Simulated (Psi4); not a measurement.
**DSD-PBEP86/aug-cc-pVDZ (density fitting for correlation) run of CH3BFN (SMILES BN=CF)**

Aim: the vertical electron affinity of CH3BFN at DSD-PBEP86/aug-cc-pVDZ (density fitting for correlation), from 2 runs. 

Program for the calculation: Psi4 1.11.

1 further run of the same task is left out (set aside as unsound or not needed).

## (1) The structure to begin with

The species is CH3BFN (7 atoms), meant as a singlet with charge 0. As SMILES, `BN=CF`. Geometry: relaxed at PBE0-D4/def2-TZVP.

Bond lengths: B1–N2 1.364 Å, N2–C3 1.223 Å, C3–F4 1.339 Å, B1–H5 1.196 Å, B1–H6 1.196 Å, C3–H7 1.088 Å. Angles: B1–N2–C3 178.6°, N2–C3–F4 122.5°, N2–B1–H5 118.8°, N2–B1–H6 118.8°, N2–C3–H7 126.7°, F4–C3–H7 110.8°, H5–B1–H6 122.5°.

## (2) The energy at DSD-PBEP86/aug-cc-pVDZ (density fitting for correlation)

The input, run_ase.py:

```python
import numpy as np
from ase.calculators.psi4 import Psi4
from ase import Atoms

atoms = Atoms(['B', 'N', 'C', 'F', 'H', 'H', 'H'], positions=[
    [-0.480500, 1.089800, 0.570900],
    [0.018600, -0.008400, -0.066500],
    [0.466800, -1.006900, -0.611700],
    [0.739900, -2.132000, 0.060700],
    [0.284400, 1.897100, 1.009900],
    [-1.666300, 1.214200, 0.659800],
    [0.698200, -1.122000, -1.669000],
])
calc = Psi4(atoms=atoms, method='dsd-pbep86', basis='aug-cc-pVDZ', memory='1600MB', num_threads=1, charge=0, multiplicity=1, label='calc')
calc.psi4.set_options({'puream': True, 'e_convergence': 1e-09, 'd_convergence': 1e-08, 'scf_type': 'pk', 'dft_radial_points': 99, 'dft_spherical_points': 590, 'num_frozen_docc': 4})
atoms.calc = calc

print(f'energy: {atoms.get_potential_energy():.6f} eV')
```

Launch:

```sh
python run_ase.py
```

calc.dat:

```text
[...]
  Running in c1 symmetry.
[...]
  Nuclear repulsion =  101.277013826623900
[...]
  Multiplicity = 1
[...]
  Nalpha       = 15
  Nbeta        = 15
[...]
    Number of basis functions: 119
[...]
   @RKS iter   1:  -218.52617481748396   -7.41998e-01   4.45205e-03 DIIS/ADIIS
[...]
   @RKS iter  11:  -218.65634317800499   -2.54090e-11   9.97487e-09 DIIS
[...]
    Orbital Energies [Eh]
    ---------------------
    Doubly Occupied:
       1A    -25.783648     2A    -15.158885     3A    -11.029290
       4A     -7.318875     5A     -1.525212     6A     -1.153828
       7A     -0.844422     8A     -0.740349     9A     -0.698117
      10A     -0.643280    11A     -0.569034    12A     -0.532897
      13A     -0.508531    14A     -0.410926    15A     -0.391498
[...]
  @RKS Final Energy:  -218.65634317800499
   => Energetics <=
    Nuclear Repulsion Energy =            101.2770138266239002
    One-Electron Energy =                -499.5612717536785681
    Two-Electron Energy =                 187.5837976026072340
    DFT Exchange-Correlation Energy =      -7.9558828535575419
    Empirical Dispersion Energy =           0.0000000000000000
    VV10 Nonlocal Energy =                  0.0000000000000000
    Total Energy =                       -218.6563431780049882
[...]
 Multipole Moments:
 ------------------------------------------------------------------------------------
     Multipole            Electronic (a.u.)      Nuclear  (a.u.)        Total (a.u.)
 ------------------------------------------------------------------------------------
 L = 1.  Multiply by 2.5417464519 to convert [e a0] to [Debye]
 Dipole X            :          1.2129902           -1.0962286            0.1167615
 Dipole Y            :         -3.4472087            3.4350914           -0.0121173
 Dipole Z            :         -0.0355901           -0.5879863           -0.6235765
 Magnitude           :                                                    0.6345295
[...]
```

On the terminal:

```text
energy: -5958.444024 eV
```

It took 22 s on 1 thread of Intel Xeon 6975P-C (Granite Rapids), shared host; peak memory 0.76 GiB.

## (3) The doublet anion

The input, input.json:

```json
{
  "schema_name": "qcschema_input",
  "schema_version": 1,
  "molecule": {
    "schema_name": "qcschema_molecule",
    "schema_version": 2,
    "symbols": ["B", "N", "C", "F", "H", "H", "H"],
    "geometry": [-0.9080134, 2.05942353, 1.07884464, 0.03514891, -0.0158737, -0.12566679, 0.88212415, -1.90276523, -1.15594547, 1.39820836, -4.0288961, 0.11470638, 0.53743811, 3.58499943, 1.90843441, -3.14885064, 2.29450546, 1.2468413, 1.31940678, -2.12027271, -3.1539529],
    "molecular_charge": -1,
    "molecular_multiplicity": 2,
    "fix_symmetry": "c1"
  },
  "driver": "energy",
  "model": {
    "method": "dsd-pbep86",
    "basis": "aug-cc-pVDZ"
  },
  "keywords": {
    "reference": "uks",
    "puream": true,
    "e_convergence": 1e-09,
    "d_convergence": 1e-08,
    "scf_type": "pk",
    "dft_radial_points": 99,
    "dft_spherical_points": 590,
    "num_frozen_docc": 4,
    "maxiter": 200
  }
}
```

Launch:

```sh
psi4 --qcschema input.json -n 1 --memory 1600MB
```

stdout:

```text
[...]
  Running in c1 symmetry.
[...]
  Nuclear repulsion =  101.277013881604077
[...]
  Multiplicity = 2
[...]
  Nalpha       = 16
  Nbeta        = 15
[...]
    Number of basis functions: 119
[...]
   @UKS iter   1:  -218.30594067148360   -5.21764e-01   5.93494e-03 ADIIS/DIIS
[...]
   @UKS iter  21:  -218.63093687056059   -3.52145e-11   7.71980e-09 DIIS
[...]
   @S^2 Observed:                7.503011387E-01
[...]
    Orbital Energies [Eh]
    ---------------------
    Alpha Occupied:
       1A    -25.657645     2A    -15.028454     3A    -10.894106
       4A     -7.196200     5A     -1.399000     6A     -1.022854
       7A     -0.714717     8A     -0.611545     9A     -0.567384
      10A     -0.516785    11A     -0.442182    12A     -0.411665
      13A     -0.384230    14A     -0.279610    15A     -0.267023
      16A      0.037558
    Alpha Virtual:
      17A      0.117523    18A      0.119982    19A      0.120852
      20A      0.142572    21A      0.173697    22A      0.178958
      23A      0.180603    24A      0.188111    25A      0.205322
[...]
  @UKS Final Energy:  -218.63093687056059
   => Energetics <=
    Nuclear Repulsion Energy =            101.2770138816040770
    One-Electron Energy =                -503.3665418198535235
    Two-Electron Energy =                 191.4415443317335246
    DFT Exchange-Correlation Energy =      -7.9829532640446681
    Empirical Dispersion Energy =           0.0000000000000000
    VV10 Nonlocal Energy =                  0.0000000000000000
    Total Energy =                       -218.6309368705605891
[...]
 Multipole Moments:
 ------------------------------------------------------------------------------------
     Multipole            Electronic (a.u.)      Nuclear  (a.u.)        Total (a.u.)
 ------------------------------------------------------------------------------------
 L = 1.  Multiply by 2.5417464519 to convert [e a0] to [Debye]
 Dipole X            :          0.4740681           -1.0962286           -0.6221606
 Dipole Y            :         -3.6962973            3.4350914           -0.2612059
 Dipole Z            :          4.5377069           -0.5879863            3.9497206
 Magnitude           :                                                    4.0069446
[...]
```

The result, in JSON:

```text
{
 "driver": "energy",
 "model": {
  "method": "dsd-pbep86",
  "basis": "aug-cc-pVDZ"
 },
 "success": true,
 "return_result": -218.94698154835575,
 "properties": {
  "calcinfo_nbasis": 119,
  "calcinfo_nmo": 119,
  "calcinfo_nalpha": 16,
  "calcinfo_nbeta": 15,
  "calcinfo_natom": 7,
  "nuclear_repulsion_energy": 101.27701388160408,
  "return_energy": -218.94698154835575,
  "scf_one_electron_energy": -503.3665418198535,
  "scf_two_electron_energy": 191.44154433173352,
  "scf_xc_energy": -7.982953264044668,
  "scf_dipole_moment": [-0.6221605569587277, -0.26120585624463377, 3.94972056142382],
  "scf_total_energy": -218.6309368705606,
  "scf_iterations": 21
 }
}
```

It took 49 s on 1 thread of Intel Xeon 6975P-C (Granite Rapids), shared host; peak memory 0.73 GiB.

## (4) Outcome

Level: DSD-PBEP86/aug-cc-pVDZ (density fitting for correlation), 4 core orbitals frozen.

| quantity | value |
| --- | --- |
| singlet CH3BFN: total energy | -218.96878 Eh |
| singlet CH3BFN: HOMO energy (SCF part's orbitals) | -10.65 eV |
| singlet CH3BFN: LUMO energy (SCF part's orbitals) | 0.57 eV |
| singlet CH3BFN: HOMO–LUMO gap (SCF part's orbitals) | 11.23 eV |
| doublet anion: total energy | -218.94698 Eh |
| doublet anion: HOMO energy (SCF part's orbitals) (highest over α and β) | 1.02 eV |
| doublet anion: LUMO energy (SCF part's orbitals) (lowest over α and β) | 3.20 eV |
| doublet anion: ⟨S²⟩ | 0.750 |
| vertical electron affinity (to the doublet anion) | -0.593 eV |

What this shows: The anion lies 0.59 eV (13.7 kcal/mol) above the neutral: the electron isn't bound at this level, and such a value depends on the basis. The HOMO (doublet anion) lies at positive energy, 1.02 eV; only total energies tell whether the electron is bound.
